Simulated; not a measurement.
**A Si vacancy in chalcopyrite MgSiP2, 63 atoms, charge −4**

Wanted: path and barrier of the jump (PBEsol and HSE06).

Method: density functional theory, PAW datasets, plane waves.

### Step 1. The starting cell

63 atoms (16 Mg, 15 Si, 32 P); a = 11.466 Å, b = 11.466 Å, c = 10.082 Å, α = 90.00°, β = 90.00°, γ = 90.00°. All atoms were shaken off their sites by about 0.02 Å along each axis. Defect site 1: (0.500, 0.500, 0.500).

Plan of the steps: (2) PBEsol relaxation at the single k point (¼, ¼, ¼), on 1 × NVIDIA GB300 Max-Q with 8 threads of Arm Neoverse-V2; (3) HSE06 single point at the single k point (¼, ¼, ¼), on 1 × NVIDIA GB300 Max-Q with 8 threads of Arm Neoverse-V2; (4) PBEsol band at the single k point (¼, ¼, ¼), on 1 × NVIDIA GB300 Max-Q with 8 threads of Arm Neoverse-V2; (5) HSE06 single point at the single k point (¼, ¼, ¼), on 1 × NVIDIA GB300 Max-Q with 8 threads of Arm Neoverse-V2.

### Step 2. PBEsol relaxation in the fixed cell

The input, in.yaml:

```yaml
crystal:
  lattice:
    - [11.465904, -0.000070, -0.000014]
    - [-0.000070, 11.465904, -0.000014]
    - [-0.000012, -0.000012, 10.082218]
  atoms:
    - { symbol: Mg, position: [0.000771, 0.001725, 0.997050] }
    - { symbol: Mg, position: [0.002560, 0.498898, 0.998677] }
    - { symbol: Mg, position: [0.503043, 0.003187, 0.998867] }
    - { symbol: Mg, position: [0.502098, 0.499542, 0.998796] }
    - { symbol: Mg, position: [0.998825, 0.249289, 0.256514] }
    - { symbol: Mg, position: [0.998673, 0.750118, 0.250324] }
    - { symbol: Mg, position: [0.498747, 0.247397, 0.251479] }
    - { symbol: Mg, position: [0.496381, 0.751408, 0.250156] }
    - { symbol: Mg, position: [0.249053, 0.996153, 0.748012] }
    - { symbol: Mg, position: [0.249608, 0.498869, 0.750070] }
    - { symbol: Mg, position: [0.749319, 0.998601, 0.747980] }
    - { symbol: Mg, position: [0.748988, 0.499194, 0.751371] }
    - { symbol: Mg, position: [0.248801, 0.250147, 0.499102] }
    - { symbol: Mg, position: [0.249061, 0.750590, 0.499380] }
    - { symbol: Mg, position: [0.752569, 0.251295, 0.497484] }
    - { symbol: Mg, position: [0.750701, 0.747679, 0.502190] }
    - { symbol: Si, position: [0.997600, 0.998153, 0.501643] }
    - { symbol: Si, position: [0.001752, 0.498025, 0.500520] }
    - { symbol: Si, position: [0.498977, 0.001521, 0.497456] }
    - { symbol: Si, position: [0.247035, 0.998193, 0.250526] }
    - { symbol: Si, position: [0.249820, 0.498305, 0.249810] }
    - { symbol: Si, position: [0.748935, 0.999977, 0.245519] }
    - { symbol: Si, position: [0.750633, 0.503908, 0.253483] }
    - { symbol: Si, position: [0.249159, 0.250563, 0.998771] }
    - { symbol: Si, position: [0.247552, 0.748374, 0.002037] }
    - { symbol: Si, position: [0.748519, 0.250767, 0.002075] }
    - { symbol: Si, position: [0.752011, 0.747898, 0.000519] }
    - { symbol: Si, position: [0.000814, 0.248235, 0.750788] }
    - { symbol: Si, position: [0.996748, 0.750510, 0.747163] }
    - { symbol: Si, position: [0.500380, 0.252601, 0.748353] }
    - { symbol: Si, position: [0.500245, 0.749409, 0.749885] }
    - { symbol: P, position: [0.143408, 0.128988, 0.125890] }
    - { symbol: P, position: [0.147211, 0.623732, 0.127550] }
    - { symbol: P, position: [0.647707, 0.126485, 0.126096] }
    - { symbol: P, position: [0.644477, 0.625736, 0.125087] }
    - { symbol: P, position: [0.106258, 0.124382, 0.626064] }
    - { symbol: P, position: [0.104110, 0.623199, 0.623726] }
    - { symbol: P, position: [0.604213, 0.125996, 0.626327] }
    - { symbol: P, position: [0.605390, 0.625863, 0.625171] }
    - { symbol: P, position: [0.354871, 0.375240, 0.123326] }
    - { symbol: P, position: [0.352997, 0.877275, 0.123249] }
    - { symbol: P, position: [0.853927, 0.373878, 0.125673] }
    - { symbol: P, position: [0.854760, 0.879216, 0.125763] }
    - { symbol: P, position: [0.375579, 0.101581, 0.374888] }
    - { symbol: P, position: [0.373575, 0.602287, 0.375193] }
    - { symbol: P, position: [0.873228, 0.101933, 0.373666] }
    - { symbol: P, position: [0.874401, 0.604600, 0.377117] }
    - { symbol: P, position: [0.124065, 0.397590, 0.373073] }
    - { symbol: P, position: [0.124907, 0.897341, 0.376693] }
    - { symbol: P, position: [0.623868, 0.394307, 0.371181] }
    - { symbol: P, position: [0.625132, 0.895285, 0.373202] }
    - { symbol: P, position: [0.122331, 0.356147, 0.876370] }
    - { symbol: P, position: [0.127022, 0.854102, 0.873698] }
    - { symbol: P, position: [0.627847, 0.352878, 0.874457] }
    - { symbol: P, position: [0.627043, 0.853884, 0.875338] }
    - { symbol: P, position: [0.395992, 0.374236, 0.620945] }
    - { symbol: P, position: [0.395794, 0.877172, 0.622580] }
    - { symbol: P, position: [0.896068, 0.375175, 0.623641] }
    - { symbol: P, position: [0.894868, 0.876690, 0.623208] }
    - { symbol: P, position: [0.372142, 0.142863, 0.873911] }
    - { symbol: P, position: [0.373086, 0.645490, 0.875951] }
    - { symbol: P, position: [0.873651, 0.146344, 0.874641] }
    - { symbol: P, position: [0.877014, 0.647530, 0.875337] }
  symmetry: { detect: false }
kpoints:
  mp_grid: { grid: [1, 1, 1], shift: [0.25, 0.25, 0.25] }
hamiltonian:
  xc: pbesol
total_charge: -4
scf:
  occupations: { method: fermi_dirac, width: 0.01 }
relax:
  f_tol: 0.03
  max_steps: 80
  escape_saddle: false
  adjacent_minimum: "off"
output:
  forces: true
  eigenvalues: true
  populations: true
  charged_corrections: { epsilon: 10 }
```

On the command line:

```bash
$ dft run in.yaml --threads 8 --pin off --max-ram 118750MiB --runs-dir r --events-out ev --progress --plain --backend cuda --devices 0,
```

Only the run's report was kept, not its log:

```csv
item,value
plane waves,25889
k points,1
bands,255
electrons,384
SCF iterations of the last step,6
free energy (eV),-63595.4638
E at zero smearing (eV),-63595.4638
Fermi energy (eV),6.305
largest force (eV/Å),0.026 on atom 40
monopole term (eV),2.959
```

Wall time 6.8 s (1 × NVIDIA GB300 Max-Q with 8 threads of Arm Neoverse-V2, shared host); peak host memory 2 GiB.

Step by step:

```csv
accepted step,energy change (eV),largest force component (eV/Å),SCF cycles
1,0.000,1.803,7
2,-1.463,0.726,6
3,-1.726,0.119,6
4,-1.762,0.073,7
5,-1.778,0.044,7
6,-1.782,0.024,6
```

Largest shifts, less the median shift:

```csv
atom,shift (Å),dx,dy,dz
Mg7,0.368,0.079,0.294,0.207
P50,0.362,0.049,0.303,0.192
Mg12,0.341,-0.251,0.068,-0.220
P39,0.336,-0.284,-0.022,-0.177
Mg10,0.311,0.237,-0.051,-0.193
Mg8,0.309,-0.030,-0.257,0.169
Mg3,0.268,-0.027,-0.042,0.263
P56,0.265,0.250,-0.018,-0.083
```

Distances from the vacant site:

```csv
atom,before (Å),after (Å),own shift (Å)
P39,2.266,2.008,0.337
P50,2.274,2.057,0.357
P45,2.249,2.069,0.251
P56,2.233,2.077,0.267
Mg7,3.830,3.478,0.363
Mg12,3.818,3.483,0.341
Mg10,3.821,3.513,0.314
Mg8,3.828,3.523,0.311
```

Spacing of the frontier levels at the single k point (¼, ¼, ¼): 1.12 eV (5.744 to 6.866 eV).

### Step 3. HSE06 single point

The input, in.yaml:

```yaml
crystal:
  lattice:
    - [11.465904, -0.000070, -0.000014]
    - [-0.000070, 11.465904, -0.000014]
    - [-0.000012, -0.000012, 10.082218]
  atoms:
    - { symbol: Mg, position: [0.999786, 0.999903, 0.000463] }
    - { symbol: Mg, position: [0.999712, 0.500496, 0.974539] }
    - { symbol: Mg, position: [0.500814, 0.999160, 0.024665] }
    - { symbol: Mg, position: [0.499854, 0.498422, 0.998705] }
    - { symbol: Mg, position: [0.998878, 0.251169, 0.251749] }
    - { symbol: Mg, position: [0.000987, 0.749297, 0.249423] }
    - { symbol: Mg, position: [0.505729, 0.272660, 0.271674] }
    - { symbol: Mg, position: [0.493888, 0.728576, 0.266630] }
    - { symbol: Mg, position: [0.250776, 0.001527, 0.750732] }
    - { symbol: Mg, position: [0.270415, 0.494017, 0.730575] }
    - { symbol: Mg, position: [0.748641, 0.997351, 0.748918] }
    - { symbol: Mg, position: [0.727234, 0.504748, 0.729212] }
    - { symbol: Mg, position: [0.258659, 0.256860, 0.508375] }
    - { symbol: Mg, position: [0.254918, 0.742841, 0.492440] }
    - { symbol: Mg, position: [0.741172, 0.258679, 0.491953] }
    - { symbol: Mg, position: [0.739717, 0.740708, 0.507279] }
    - { symbol: Si, position: [0.999757, 0.000446, 0.499892] }
    - { symbol: Si, position: [0.000207, 0.500216, 0.500870] }
    - { symbol: Si, position: [0.499861, 0.999450, 0.498421] }
    - { symbol: Si, position: [0.251747, 0.000124, 0.250789] }
    - { symbol: Si, position: [0.247172, 0.511649, 0.253933] }
    - { symbol: Si, position: [0.748400, 0.000889, 0.250888] }
    - { symbol: Si, position: [0.755097, 0.491495, 0.250917] }
    - { symbol: Si, position: [0.253416, 0.250209, 0.001959] }
    - { symbol: Si, position: [0.248386, 0.747234, 0.998322] }
    - { symbol: Si, position: [0.751363, 0.252357, 0.999176] }
    - { symbol: Si, position: [0.746879, 0.751130, 0.998857] }
    - { symbol: Si, position: [0.000997, 0.251575, 0.748730] }
    - { symbol: Si, position: [0.998464, 0.748867, 0.747992] }
    - { symbol: Si, position: [0.490580, 0.244705, 0.748144] }
    - { symbol: Si, position: [0.508776, 0.751732, 0.745132] }
    - { symbol: P, position: [0.146026, 0.125206, 0.126269] }
    - { symbol: P, position: [0.137111, 0.622089, 0.113927] }
    - { symbol: P, position: [0.646938, 0.134701, 0.135689] }
    - { symbol: P, position: [0.650714, 0.621681, 0.126317] }
    - { symbol: P, position: [0.104368, 0.126176, 0.622610] }
    - { symbol: P, position: [0.105946, 0.622928, 0.628613] }
    - { symbol: P, position: [0.604330, 0.122656, 0.624147] }
    - { symbol: P, position: [0.580716, 0.623588, 0.607262] }
    - { symbol: P, position: [0.350341, 0.378428, 0.129605] }
    - { symbol: P, position: [0.352099, 0.866357, 0.132963] }
    - { symbol: P, position: [0.863575, 0.377085, 0.113533] }
    - { symbol: P, position: [0.853246, 0.875399, 0.125000] }
    - { symbol: P, position: [0.377058, 0.106605, 0.371679] }
    - { symbol: P, position: [0.373041, 0.585583, 0.391328] }
    - { symbol: P, position: [0.872568, 0.104541, 0.377753] }
    - { symbol: P, position: [0.877078, 0.604949, 0.374920] }
    - { symbol: P, position: [0.124595, 0.396241, 0.376109] }
    - { symbol: P, position: [0.125776, 0.897091, 0.376389] }
    - { symbol: P, position: [0.628266, 0.420328, 0.389897] }
    - { symbol: P, position: [0.622672, 0.893082, 0.371127] }
    - { symbol: P, position: [0.133881, 0.352903, 0.865707] }
    - { symbol: P, position: [0.123347, 0.854042, 0.873288] }
    - { symbol: P, position: [0.622540, 0.348544, 0.870941] }
    - { symbol: P, position: [0.620721, 0.861683, 0.884093] }
    - { symbol: P, position: [0.417940, 0.372287, 0.612365] }
    - { symbol: P, position: [0.394855, 0.876791, 0.625201] }
    - { symbol: P, position: [0.893539, 0.376697, 0.627920] }
    - { symbol: P, position: [0.894972, 0.872595, 0.620486] }
    - { symbol: P, position: [0.377811, 0.137421, 0.888197] }
    - { symbol: P, position: [0.377401, 0.649579, 0.872513] }
    - { symbol: P, position: [0.875449, 0.145487, 0.873812] }
    - { symbol: P, position: [0.865118, 0.646721, 0.863997] }
  symmetry: { detect: false }
kpoints:
  mp_grid: { grid: [1, 1, 1], shift: [0.25, 0.25, 0.25] }
hamiltonian:
  xc: hse06
total_charge: -4
scf:
  occupations: { method: fermi_dirac, width: 0.01 }
output:
  forces: true
  eigenvalues: true
  populations: true
  charged_corrections: { epsilon: 10 }
  eigenstates: { kpoints: [[0.25, 0.25, 0.25]], e_range: [-6.0, 6.0], localisation: true }
```

On the command line:

```bash
$ dft run in.yaml --threads 8 --pin off --max-ram 118750MiB --runs-dir r --events-out ev --progress --plain --backend cuda --devices 0,
```

Only the run's report was kept, not its log:

```csv
item,value
plane waves,25889
k points,1
bands,255
electrons,384
SCF iterations,22
outer exchange loops,3
free energy (eV),-64529.4370
E at zero smearing (eV),-64529.4370
Fermi energy (eV),6.355
largest force (eV/Å),0.382 on atom 39
monopole term (eV),2.959
```

Run time: 24 s. Hardware: 1 × NVIDIA GB300 Max-Q with 8 threads of Arm Neoverse-V2, shared host; peak host memory 3.9 GiB.

Spacing of the frontier levels at the single k point (¼, ¼, ¼): 1.79 eV (5.460 to 7.250 eV).

Frontier states and how far they spread:

```csv
level (eV),spin,filling,atoms sharing it,main element,its share,largest atom
-0.55,both,2.00,9.3,P,0.75,P39 (0.29)
-0.14,both,2.00,7.4,P,0.72,P39 (0.33)
-0.06,both,2.00,7.9,P,0.74,P50 (0.26)
0.00,both,2.00,8.1,P,0.76,P56 (0.30)
1.79,both,0.00,58.5,P,0.41,–
2.06,both,0.00,56.5,P,0.49,–
2.16,both,0.00,54.9,P,0.48,–
2.32,both,0.00,51.8,P,0.49,–
```


[end of part 1 of 2]
